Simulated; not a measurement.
# Al3C2: one candidate structure

Aim: relax Al3C2 from this start, A-type sesquioxide type (P-3m1, No. 164), and see where it ends.

Method: DFT PBE, scalar-relativistic, plane waves, PAW.

1 further run of the same task is left out (set aside as unsound or not needed).

### 1 The starting structure

It takes space group P-3m1 (No. 164, trigonal). Conventional cell: a = 3.523 Å, b = 3.523 Å, c = 5.481 Å, α = 90.00°, β = 90.00°, γ = 120.00°. Al (site symmetry -3m) has 6 C at 2.44 Å as nearest neighbours. Around Al (site symmetry 3m) lie 4 C at 2.12 to 2.19 Å. Around C (site symmetry 3m) lie 7 Al at 2.12 to 2.44 Å.

Structure file:

```cif
data_structure
_symmetry_space_group_name_H-M 'P-3m1'
_symmetry_Int_Tables_number 164
_cell_length_a 3.5228
_cell_length_b 3.5228
_cell_length_c 5.4809
_cell_angle_alpha 90.000
_cell_angle_beta 90.000
_cell_angle_gamma 120.000
_cell_volume 58.91
loop_
_atom_site_label
_atom_site_type_symbol
_atom_site_symmetry_multiplicity
_atom_site_Wyckoff_symbol
_atom_site_fract_x
_atom_site_fract_y
_atom_site_fract_z
_atom_site_occupancy
Al1 Al 1 a 0.00000 0.00000 0.00000 1
Al2 Al 2 d 0.33333 0.66667 0.64500 1
C1 C 2 d 0.33333 0.66667 0.24500 1
```

### 2 A first look at the start

input.yaml

```yaml
crystal:
  lattice:
    - [3.5228031488, 0.0, 0.0]
    - [-1.7614015744, 3.0508370194, 0.0]
    - [0.0, 0.0, 5.4809094676]
  atoms:
    - { symbol: Al, position: [0.0, 0.0, 0.0] }
    - { symbol: Al, position: [0.3333333333, 0.6666666667, 0.645] }
    - { symbol: Al, position: [0.6666666667, 0.3333333333, 0.355] }
    - { symbol: C, position: [0.3333333333, 0.6666666667, 0.245] }
    - { symbol: C, position: [0.6666666667, 0.3333333333, 0.755] }
basis:
  ecutwfc: 420
kpoints:
  mp_grid: { grid: [6, 6, 4] }
hamiltonian:
  xc: pbe
scf:
  occupations: { method: gaussian, width: 0.1 }
  lower_state_search: "off"
output:
  forces: true
  stress: true
  eigenvalues: true
```

Run with:

```
dft run input.yaml --threads 1 --pin off --max-ram 2560MiB --backend cpu --events-out ev --progress --plain --runs-dir out
```

The log of the run (excerpt; [...] marks lines left out):

```text
Warning: RAYON_NUM_THREADS=1 ignored (pool sized by the plan → 1); use --threads N
[...]
Pseudopotentials: kind: paw
Pseudopotential: Al, paw, valence charge 3, recommended cutoff 420 eV (normal), Al.paw
Pseudopotential: C, paw, valence charge 4, recommended cutoff 420 eV (normal), C.paw
Functional definition: PBE
[...]
Crystal: 5 atoms, lattice volume = 58.906 Å³
Basis set: ecut = 420 eV, 1129 PW (Γ), exchange–correlation on 48×48×80 points (8 copies of the dense FFT grid, shifted against one another)
Bands: 14, of which v1, the nominal top of the filled ones, is band 9 counted from 1 (8 counted from 0)
Symmetry: 12 space group operations
Space group: P-3m1 (ITA 164), of the structure as read, at distance tolerance 3.9e-5 Å
k-points: 24 of 144
[...]
SCF iter   1: F=—  HF=-2112.422394 eV  |F-HF|=—  |Δ(HF+E_count)|=         —  Δρ=7.07e-3  dr2=5.95e-2  ethr=1.77e-3  ⟨swp⟩=5.9  Hψ=2106  notcnv=0
[...]
SCF iter   6: F=-2112.407811 eV  HF=-2112.407811 eV  |F-HF|=4.07e-10  |Δ(HF+E_count)|=   1.37e-7  Δρ=5.02e-6  dr2=1.63e-8  ethr=5.88e-10  ⟨swp⟩=6.2  Hψ=1744  notcnv=0
[...]
SCF converged after 6 iterations
Free energy (F): -2112.407811 eV
[...]
E sigma→0 (E₀):  -2112.403480 eV
Entropy (-TS):   -0.008662 eV (-1.732 meV/atom)
Fermi energy:    10.252880 eV
[...]
--- Forces (eV/Å), atoms counted from 1 ---
  atom   1  Al     0.00000000    -0.00000000     0.00000000
  atom   2  Al     0.00000000    -0.00000000     0.71989245
  atom   3  Al    -0.00000000     0.00000000    -0.71989245
  atom   4  C      0.00000000     0.00000000     0.70664925
  atom   5  C     -0.00000000    -0.00000000    -0.70664925
[...]
--- Stress (GPa, compression-positive) ---
      -12.019792       0.000000      -0.000000
        0.000000     -12.019792       0.000000
       -0.000000       0.000000       0.362761
  P = ⅓ Tr σ = -7.8923 GPa (-78.923 kbar)
--- Band table (eV; the first three rows and the last of 24) ---
  k-point 0: bands = ["-5.2265", "-2.4160", "1.1082", "6.5795", "6.5795", "7.5461", "7.5461", "8.0988", "10.1720", "10.7025", "13.0303", "13.0303", "14.8782", "14.8782"]
[...]
```

It took 0.73 s on 1 thread of Intel Xeon 6975P-C (Granite Rapids), shared host; peak memory 0.34 GiB.

The probe gives pressure -7.9 GPa, largest force 0.72 eV/Å, gap on this mesh none (metal). Stress or forces are large, so a loose relaxation on a coarse mesh comes first.

### 3 Rough relaxation on the coarse mesh

input.yaml, as its differences from that of step 2:

```diff
@@ -24 +24,6 @@
   eigenvalues: true
+relax:
+  adjacent_minimum: "off"
+  f_tol: 0.04
+  max_steps: 70
+  cell: { stress_tol: 0.4 }
```

Run with:

```
dft run input.yaml --threads 1 --pin off --max-ram 2560MiB --backend cpu --events-out ev --progress --plain --runs-dir out
```

The log of the run:

```text
Warning: RAYON_NUM_THREADS=1 ignored (pool sized by the plan → 1); use --threads N
Engine: dft, x86_64-unknown-linux-gnu
[... 4 set-up lines as earlier in the session ...]
  parameter kappa = 0.804
  parameter beta = 0.06672455060314922
  exchange = pbe_x(kappa = kappa, mu = beta*pi^2/3)
  correlation = pbe_c(beta = beta)
Crystal: 5 atoms, lattice volume = 58.906 Å³
Basis set: ecut = 420 eV, 1129 PW (Γ), exchange–correlation on 48×48×80 points (8 copies of the dense FFT grid, shifted against one another)
Bands: 14, of which v1, the nominal top of the filled ones, is band 9 counted from 1 (8 counted from 0)
[... 2 set-up lines as earlier in the session ...]
k-points: 24 of 144
Non-local potential: Al, projectors of the file, l = 0: 2, l = 1: 2, l = 2: 1
Non-local potential: C, projectors of the file, l = 0: 2, l = 1: 2, l = 2: 1
PAW form: soft (Blöchl's): semilocal exchange-correlation on the pseudo side does not see the compensation charge
PAW one-centre angular grid: Al, 110 points (default); XC on 64 Gauss nodes
PAW one-centre angular grid: C, 110 points (default); XC on 64 Gauss nodes
Initial density: superposition of atomic densities (neutral atoms: chi_scale 0, normalization atom), corrected by the library's trained network
Initial wavefunctions: pseudopotential atomic-orbital guess
Functional: x = pbe(κ = 0.804, μ = 0.2195149727645171), c = pbe(β = 0.06672455060314922)
SCF iter   1: F=—  HF=-2112.422394 eV  |F-HF|=—  |Δ(HF+E_count)|=         —  Δρ=7.07e-3  dr2=5.95e-2  ethr=1.77e-3  ⟨swp⟩=5.9  Hψ=2106  notcnv=0
preconditioner: auto → none  [metal: Δε(μ)=0.049 eV  Ē_g=9.786 eV  σ=0.100 eV  W_gap=0.26  n_scr=8 (ndim 8)  ℏωp=19.9 eV  f_vac=0.000  D(μ)=1.82/eV (n_scr^D=22)  sad-step TF]
SCF iter   2: F=—  HF=-2112.413369 eV  |F-HF|=—  |Δ(HF+E_count)|=   9.03e-3  Δρ=4.13e-3  dr2=2.32e-2  ethr=3.50e-4  ⟨swp⟩=1.0  Hψ=528  notcnv=0
SCF iter   3: F=—  HF=-2112.408246 eV  |F-HF|=—  |Δ(HF+E_count)|=   5.12e-3  Δρ=7.42e-4  dr2=1.70e-3  ethr=1.36e-4  ⟨swp⟩=2.2  Hψ=465  notcnv=0  defer=1
SCF iter   4: F=—  HF=-2112.407847 eV  |F-HF|=—  |Δ(HF+E_count)|=   3.99e-4  Δρ=2.05e-4  dr2=4.55e-5  ethr=1.00e-5  ⟨swp⟩=2.0  Hψ=437  notcnv=0  defer=1
SCF iter   5: F=—  HF=-2112.407811 eV  |F-HF|=—  |Δ(HF+E_count)|=   3.58e-5  Δρ=3.91e-5  dr2=1.68e-6  ethr=2.68e-7  ⟨swp⟩=2.5  Hψ=468  notcnv=0  defer=2
SCF iter   6: F=-2112.407811 eV  HF=-2112.407811 eV  |F-HF|=4.22e-10  |Δ(HF+E_count)|=   1.37e-7  Δρ=5.02e-6  dr2=1.63e-8  ethr=5.88e-10  ⟨swp⟩=6.2  Hψ=1728  notcnv=0
SCF 1 converged in 6 iterations: F = -2112.407811 eV  dr2 = 1.63e-8
relax step   1: F+E_penalty+E_count = -2112.40781111 eV  Δ(F+E_penalty+E_count) = +0.000e0 eV  max|allowed force component| = 7.199e-1 eV/Å  Δτ_max = 0.0000 Å  P = -7.892 GPa  Ω = 58.906 Å³  (6 SCF iters, dr2 threshold 1.00e-7 eV, accepted)
Crystal: 5 atoms, lattice volume = 57.613 Å³
Basis set: ecut = 420 eV, 1099 PW (Γ), exchange–correlation on 48×48×80 points (8 copies of the dense FFT grid, shifted against one another)
Initial density: handed on by an earlier stage of this run
Initial wavefunctions: those handed on with the density
iter 1 solved again at ethr=4.03e-4 eV; its pass at ethr=3.10e-3 eV (dr2=6.84e-2 eV) is discarded
SCF iter   1: F=—  HF=-2112.630680 eV  |F-HF|=—  |Δ(HF+E_count)|=         —  Δρ=9.27e-3  dr2=7.25e-2  ethr=4.03e-4  ⟨swp⟩=1.0  Hψ=2361  notcnv=0
preconditioner: auto → none  [metal: Δε(μ)=0.052 eV  Ē_g=10.041 eV  σ=0.100 eV  W_gap=0.28  n_scr=8 (ndim 8)  ℏωp=20.2 eV  f_vac=0.000  D(μ)=2.12/eV (n_scr^D=22)]
SCF iter   2: F=—  HF=-2112.612584 eV  |F-HF|=—  |Δ(HF+E_count)|=   1.81e-2  Δρ=2.83e-3  dr2=8.02e-3  ethr=4.03e-4  ⟨swp⟩=2.1  Hψ=591  notcnv=0
SCF iter   3: F=—  HF=-2112.610746 eV  |F-HF|=—  |Δ(HF+E_count)|=   1.84e-3  Δρ=1.32e-3  dr2=1.21e-3  ethr=4.72e-5  ⟨swp⟩=2.0  Hψ=454  notcnv=0
SCF iter   4: F=—  HF=-2112.610468 eV  |F-HF|=—  |Δ(HF+E_count)|=   2.78e-4  Δρ=4.10e-4  dr2=3.37e-5  ethr=7.14e-6  ⟨swp⟩=2.2  Hψ=446  notcnv=0
SCF iter   5: F=—  HF=-2112.610498 eV  |F-HF|=—  |Δ(HF+E_count)|=   2.98e-5  Δρ=3.54e-5  dr2=2.88e-7  ethr=1.98e-7  ⟨swp⟩=2.2  Hψ=533  notcnv=0
SCF iter   6: F=-2112.610498 eV  HF=-2112.610498 eV  |F-HF|=4.60e-9  |Δ(HF+E_count)|=   1.22e-7  Δρ=5.40e-6  dr2=6.56e-9  ethr=1.69e-9  ⟨swp⟩=2.0  Hψ=1111  notcnv=0
the search or the solves at the SCF's close seem to have found levels that the self-consistency loop had missed (the run counts 1). By its estimate they hold under 1e-12 electrons; where the run keeps them, the occupations were computed again with them
SCF 2 converged in 6 iterations: F = -2112.610498 eV  dr2 = 6.56e-9
relax step   2: F+E_penalty+E_count = -2112.61049766 eV  Δ(F+E_penalty+E_count) = -2.027e-1 eV  max|allowed force component| = 5.171e-1 eV/Å  Δτ_max = 0.0487 Å  P = -3.834 GPa  Ω = 57.613 Å³  energy of the carried Pulay correction = +1.568e-3 eV  (6 SCF iters, dr2 threshold 5.00e-7 eV, accepted)
Crystal: 5 atoms, lattice volume = 55.594 Å³
Basis set: ecut = 420 eV, 1123 PW (Γ), exchange–correlation on 48×48×80 points (8 copies of the dense FFT grid, shifted against one another)
iter 1 solved again at ethr=4.57e-4 eV; its pass at ethr=3.10e-3 eV (dr2=7.78e-2 eV) is discarded
SCF iter   1: F=—  HF=-2112.733034 eV  |F-HF|=—  |Δ(HF+E_count)|=         —  Δρ=1.13e-2  dr2=8.43e-2  ethr=4.57e-4  ⟨swp⟩=1.0  Hψ=2423  notcnv=0
preconditioner: auto → none  [insulator: Δε(μ)=0.180 eV  Ē_g=10.312 eV  σ=0.100 eV  W_gap=0.75  n_scr=10 (ndim 8)  ℏωp=20.5 eV  f_vac=0.000  D(μ)=1.30/eV (n_scr^D=2)  ε∞_Penn≈5.0]
SCF iter   2: F=—  HF=-2112.710207 eV  |F-HF|=—  |Δ(HF+E_count)|=   2.28e-2  Δρ=3.34e-3  dr2=5.25e-3  ethr=4.57e-4  ⟨swp⟩=2.6  Hψ=601  notcnv=0
SCF iter   3: F=—  HF=-2112.708923 eV  |F-HF|=—  |Δ(HF+E_count)|=   1.28e-3  Δρ=9.24e-4  dr2=8.99e-4  ethr=3.09e-5  ⟨swp⟩=2.5  Hψ=525  notcnv=0
SCF iter   4: F=—  HF=-2112.708760 eV  |F-HF|=—  |Δ(HF+E_count)|=   1.63e-4  Δρ=3.70e-4  dr2=1.50e-4  ethr=5.29e-6  ⟨swp⟩=2.0  Hψ=439  notcnv=0
SCF iter   5: F=—  HF=-2112.708689 eV  |F-HF|=—  |Δ(HF+E_count)|=   7.09e-5  Δρ=1.02e-4  dr2=9.75e-6  ethr=8.81e-7  ⟨swp⟩=2.0  Hψ=417  notcnv=0
SCF iter   6: F=-2112.708688 eV  HF=-2112.708688 eV  |F-HF|=8.14e-8  |Δ(HF+E_count)|=   1.76e-6  Δρ=1.43e-5  dr2=1.58e-7  ethr=2.94e-9  ⟨swp⟩=3.4  Hψ=1347  notcnv=0
SCF 3 converged in 6 iterations: F = -2112.708688 eV  dr2 = 1.58e-7
relax step   3: F+E_penalty+E_count = -2112.70868758 eV  Δ(F+E_penalty+E_count) = -9.819e-2 eV  max|allowed force component| = 2.306e-1 eV/Å  Δτ_max = 0.0251 Å  P = +1.614 GPa  Ω = 55.594 Å³  energy of the carried Pulay correction = +4.089e-3 eV  (6 SCF iters, dr2 threshold 5.00e-7 eV, accepted)
[... from here on, the SCF cycles and remarks between the steps are left out ...]
relax step   4: F+E_penalty+E_count = -2112.73435212 eV  Δ(F+E_penalty+E_count) = -2.566e-2 eV  max|allowed force component| = 4.121e-1 eV/Å  Δτ_max = 0.0072 Å  P = +2.444 GPa  Ω = 55.591 Å³  energy of the carried Pulay correction = +4.093e-3 eV  (6 SCF iters, dr2 threshold 5.00e-7 eV, accepted)
relax step   5: F+E_penalty+E_count = -2112.76644834 eV  Δ(F+E_penalty+E_count) = -3.210e-2 eV  max|allowed force component| = 3.055e-1 eV/Å  Δτ_max = 0.0396 Å  P = +0.164 GPa  Ω = 56.002 Å³  energy of the carried Pulay correction = +3.573e-3 eV  (5 SCF iters, dr2 threshold 5.00e-7 eV, accepted)
relax step   6: F+E_penalty+E_count = -2112.95796074 eV  Δ(F+E_penalty+E_count) = -1.915e-1 eV  max|allowed force component| = 5.882e-1 eV/Å  Δτ_max = 0.1953 Å  P = -2.951 GPa  Ω = 55.736 Å³  energy of the carried Pulay correction = +3.909e-3 eV  (6 SCF iters, dr2 threshold 5.00e-7 eV, accepted)
relax step   7: F+E_penalty+E_count = -2113.06286107 eV  Δ(F+E_penalty+E_count) = -1.049e-1 eV  max|allowed force component| = 1.179e0 eV/Å  Δτ_max = 0.1738 Å  P = +2.147 GPa  Ω = 54.688 Å³  energy of the carried Pulay correction = +5.250e-3 eV  (7 SCF iters, dr2 threshold 5.00e-7 eV, accepted)
relax step   8: F+E_penalty+E_count = -2113.22762091 eV  Δ(F+E_penalty+E_count) = -1.648e-1 eV  max|allowed force component| = 4.243e-1 eV/Å  Δτ_max = 0.0546 Å  P = +0.659 GPa  Ω = 56.213 Å³  energy of the carried Pulay correction = +3.307e-3 eV  (6 SCF iters, dr2 threshold 5.00e-7 eV, accepted)
relax step   9: F+E_penalty+E_count = -2113.24602999 eV  Δ(F+E_penalty+E_count) = -1.841e-2 eV  max|allowed force component| = 1.211e-1 eV/Å  Δτ_max = 0.0398 Å  P = -0.055 GPa  Ω = 57.153 Å³  energy of the carried Pulay correction = +2.136e-3 eV  (6 SCF iters, dr2 threshold 5.00e-7 eV, accepted)
relax step  10: F+E_penalty+E_count = -2113.24566098 eV  Δ(F+E_penalty+E_count) = +3.690e-4 eV  max|allowed force component| = 7.470e-2 eV/Å  Δτ_max = 0.0143 Å  P = +0.269 GPa  Ω = 57.010 Å³  energy of the carried Pulay correction = +2.313e-3 eV  (6 SCF iters, dr2 threshold 5.00e-7 eV, rejected (line search))
relax step  11: F+E_penalty+E_count = -2113.24727935 eV  Δ(F+E_penalty+E_count) = -1.249e-3 eV  max|allowed force component| = 9.260e-3 eV/Å  Δτ_max = 0.0065 Å  P = +0.076 GPa  Ω = 57.168 Å³  energy of the carried Pulay correction = +2.117e-3 eV  (6 SCF iters, accepted)
relax step  12: F+E_penalty+E_count = -2113.30277764 eV  Δ(F+E_penalty+E_count) = -5.550e-2 eV  max|allowed force component| = 1.211e-2 eV/Å  Δτ_max = 0.0000 Å  P = +0.862 GPa  Ω = 57.168 Å³  stress off target by 2.45e0 GPa  SCF on the basis re-selected at this cell (its energy is not comparable with the rows above)  (6 SCF iters)
relax step  13: F+E_penalty+E_count = -2113.30931973 eV  Δ(F+E_penalty+E_count) = -6.542e-3 eV  max|allowed force component| = 5.151e-2 eV/Å  Δτ_max = 0.0228 Å  P = +0.638 GPa  Ω = 57.827 Å³  energy of the carried Pulay correction = -8.268e-4 eV  (6 SCF iters, dr2 threshold 5.00e-7 eV, accepted)
relax step  14: F+E_penalty+E_count = -2113.30938605 eV  Δ(F+E_penalty+E_count) = -6.632e-5 eV  max|allowed force component| = 1.585e-2 eV/Å  Δτ_max = 0.0027 Å  P = -0.256 GPa  Ω = 58.152 Å³  energy of the carried Pulay correction = -1.283e-3 eV  (6 SCF iters, dr2 threshold 5.00e-7 eV, accepted)
Basis set: ecut = 420 eV, 1139 PW (Γ), exchange–correlation on 48×48×96 points (8 copies of the dense FFT grid, shifted against one another)
iter 1 solved again at ethr=1.43e-7 eV; its pass at ethr=3.10e-3 eV (dr2=2.43e-5 eV) is discarded
SCF iter   1: F=—  HF=-2113.310813 eV  |F-HF|=—  |Δ(HF+E_count)|=         —  Δρ=7.25e-5  dr2=4.74e-7  ethr=1.43e-7  ⟨swp⟩=3.1  Hψ=3097  notcnv=0
preconditioner: auto → none  [insulator: Δε(μ)=0.155 eV  Ē_g=10.124 eV  σ=0.100 eV  W_gap=0.55  n_scr=4 (ndim 8)  ℏωp=20.1 eV  f_vac=0.000  D(μ)=1.99/eV (n_scr^D=22)  ε∞_Penn≈4.9]
SCF iter   2: F=—  HF=-2113.310895 eV  |F-HF|=—  |Δ(HF+E_count)|=   8.15e-5  Δρ=3.61e-5  dr2=8.90e-8  ethr=2.79e-9  ⟨swp⟩=2.8  Hψ=554  notcnv=0
SCF iter   3: F=—  HF=-2113.310895 eV  |F-HF|=—  |Δ(HF+E_count)|=   4.97e-7  Δρ=5.99e-6  dr2=1.90e-8  ethr=5.23e-10  ⟨swp⟩=2.1  Hψ=530  notcnv=0
SCF iter   4: F=—  HF=-2113.310895 eV  |F-HF|=—  |Δ(HF+E_count)|=   1.14e-8  Δρ=1.77e-6  dr2=7.34e-9  ethr=1.11e-10  ⟨swp⟩=2.2  Hψ=464  notcnv=0
iter 5 did not close the SCF: its close was put off for the readings that it lacked (scf_convergence_deferred on its scf_iter line)
SCF iter   5: F=-2113.310895 eV  HF=-2113.310895 eV  |F-HF|=1.36e-10  |Δ(HF+E_count)|=  7.67e-10  Δρ=6.05e-7  dr2=3.02e-10  ethr=4.32e-11  ⟨swp⟩=1.9  Hψ=436  notcnv=0
SCF iter   6: F=-2113.310895 eV  HF=-2113.310895 eV  |F-HF|=4.55e-13  |Δ(HF+E_count)|=  5.46e-11  Δρ=1.03e-7  dr2=4.62e-12  ethr=1.77e-12  ⟨swp⟩=2.0  Hψ=1019  notcnv=0
SCF 15 converged in 6 iterations: F = -2113.310895 eV  dr2 = 4.62e-12
relax step  15: F+E_penalty+E_count = -2113.31089535 eV  Δ(F+E_penalty+E_count) = -1.509e-3 eV  max|allowed force component| = 1.599e-2 eV/Å  Δτ_max = 0.0000 Å  P = -0.215 GPa  Ω = 58.152 Å³  stress off target by 2.36e-1 GPa  SCF on the basis re-selected at this cell (its energy is not comparable with the rows above)  (6 SCF iters)
basis re-selected at this cell: Δ(F+E_penalty+E_count) = -1.509e-3 eV, ΔP = +0.041 GPa vs the last step (what re-selecting the basis moved, of the pressure what is left beyond the Pulay correction that the steps carried, after the strain that the cell walked since its last selection, with what the two solves' SCF thresholds leave and, on support functions, any second-order correction that the steps lacked; it is no measure of the basis error at this ecutwfc). The dense FFT grid was sized anew with the basis: this SCF ran on 24×24×48 points, the steps before it on 24×24×45, so part of this shift can come from that change (see relax.cell in the input reference). This SCF's stress stands 2.36e-1 GPa from its target on what of the cell is left free (relax.cell.stress_tol is 4.00e-1 GPa) and its largest allowed force component is 1.60e-2 eV/Å (relax.f_tol is 4.00e-2 eV/Å): within both
SCF converged after 6 iterations
Free energy (F): -2113.310895 eV
Harris-Foulkes:  -2113.310895 eV  (|F-HF|=4.55e-13)
Internal energy: -2113.300928 eV  (E = F + TS)
E sigma→0 (E₀):  -2113.305912 eV
Entropy (-TS):   -0.009967 eV (-1.993 meV/atom)
Fermi energy:    9.123451 eV
--- Per-component energies (eV) ---
  E_band       = 55.156573
  E_kinetic    = 254.067135
  E_local      = -272.103416  (includes V_loc(G=0)·N_el)
  E_nonlocal   = 82.617748
  E_hartree    = 112.035719
  E_xc         = -218.371392
  E_vxc        = -210.153988  (∫ρ·V_xc dr)
  E_paw        = -1599.783430  (= ΣΔE_a)
  E_vpaw       = -23.342369  (= ΣTr[D̂ρ^β])
  E_aug_tail   = 0.000006  (compensation charges beyond the density's cutoff)
  E_ewald      = -471.763298
  E_smearing   = -0.009967  (= −TS)
  E_closure    = 0.000000  (closes the sum)
  Σ components = -2113.310895   (vs F -2113.310895, Δ=0.00e0)
--- Forces (eV/Å), atoms counted from 1 ---
  atom   1  Al     0.00000000    -0.00000000     0.00000000
  atom   2  Al     0.00000000     0.00000000     0.01599055
  atom   3  Al    -0.00000000    -0.00000000    -0.01599055
  atom   4  C      0.00000000    -0.00000000    -0.00872791
  atom   5  C     -0.00000000     0.00000000     0.00872791
  max |Σ_I F_I| component: 4.63e-17 eV/Å
--- Stress (GPa, compression-positive) ---
       -0.235594       0.000000       0.000000
        0.000000      -0.235594       0.000000
        0.000000       0.000000      -0.173293
  P = ⅓ Tr σ = -0.2148 GPa (-2.148 kbar)
--- Band table (eV; the first three rows and the last of 24) ---
  k-point 0: bands = ["-5.6166", "-3.7489", "0.6306", "6.4816", "7.1132", "8.0425", "8.0425", "8.5572", "8.5572", "13.9000", "15.0439", "15.5425", "15.9018", "15.9018"]
  k-point 1: bands = ["-5.5509", "-3.9330", "1.2069", "4.5785", "8.0538", "8.0538", "8.5449", "8.5449", "8.9806", "13.9071", "14.3379", "15.8766", "15.8766", "16.0738"]
  k-point 2: bands = ["-5.4733", "-4.1166", "2.5415", "2.7586", "8.0655", "8.0655", "8.5319", "8.5319", "10.1477", "13.6100", "14.0094", "15.8597", "15.8597", "16.4215"]
  k-point 23: bands = ["-1.5363", "-1.5363", "2.1754", "2.6445", "2.6445", "3.4053", "6.6349", "6.6349", "9.4160", "9.4160", "10.2139", "12.0655", "16.7762", "17.7893"]
--- Relaxed structure (13 steps of the walk, 12 accepted, 2 SCFs on fresh bases) ---
  F+E_penalty+E_count = -2113.31089535 eV   max|allowed force component| = 1.599e-2 eV/Å   (the final SCF, on the basis selected at the relaxed cell)
  cell:  # Å, volume = 58.1518 Å³
    - [3.141134228472766, -7.396258143546258e-33, 6.02133626234082e-17]
    - [-1.570567114236383, 2.7203020385542493, -3.01066813117041e-17]
    - [9.368221139199588e-17, 6.352795139322302e-33, 6.805488969188048]
  atoms:
    - { symbol: Al, position: [6.67644766068254e-35, -1.799145712015044e-34, 9.495085548656656e-20] }
    - { symbol: Al, position: [0.3333333333333333, 0.6666666666666665, 0.6891329709259153] }
    - { symbol: Al, position: [0.6666666666666666, 0.33333333333333326, 0.3108670290740847] }
    - { symbol: C, position: [0.33333333333333326, 0.6666666666666665, 0.18402765325147247] }
    - { symbol: C, position: [0.6666666666666666, 0.33333333333333326, 0.8159723467485276] }
```

Wall time 11 s (1 thread of Intel Xeon 6975P-C (Granite Rapids), shared host); peak memory 0.36 GiB.

The steps of the relaxation:

```csv
step,E - E(step 1) (eV/cell),largest force component (eV/Å),pressure (GPa),volume (Å³)
1,0.0000,0.7199,-7.89,58.91
2,-0.2027,0.5171,-3.83,57.61
3,-0.3009,0.2306,1.61,55.59
4,-0.3265,0.4121,2.44,55.59
5,-0.3586,0.3055,0.16,56.00
6,-0.5502,0.5882,-2.95,55.74
7,-0.6550,1.1789,2.15,54.69
8,-0.8198,0.4243,0.66,56.21
9,-0.8382,0.1211,-0.05,57.15
10,-0.8378,0.0747,0.27,57.01
11,-0.8395,0.0093,0.08,57.17
12,-0.8950,0.0121,0.86,57.17
13,-0.9015,0.0515,0.64,57.83
14,-0.9016,0.0158,-0.26,58.15
15,-0.9031,0.0160,-0.21,58.15
```

Step 1 is the start. Steps 12, 15 each repeat the geometry before them on a plane-wave basis chosen anew, so the energy can jump there without any move. Step 10 was tried and not accepted.

|  | before | after | change |
| --- | --- | --- | --- |
| a (Å) | 3.523 | 3.141 | -10.8 % |
| b (Å) | 3.523 | 3.141 | -10.8 % |
| c (Å) | 5.481 | 6.805 | +24.2 % |
| volume (Å³/atom) | 11.78 | 11.63 | -1.3 % |
| shortest distance (Å) | 2.121 | 2.008 | -5.3 % |
| space group (0.01 Å) | P-3m1 | P-3m1 | same |

Forces and stress were held to the start's 12 operations: a distortion of lower symmetry was not tested.

(Part 1 of 2 ends here.)
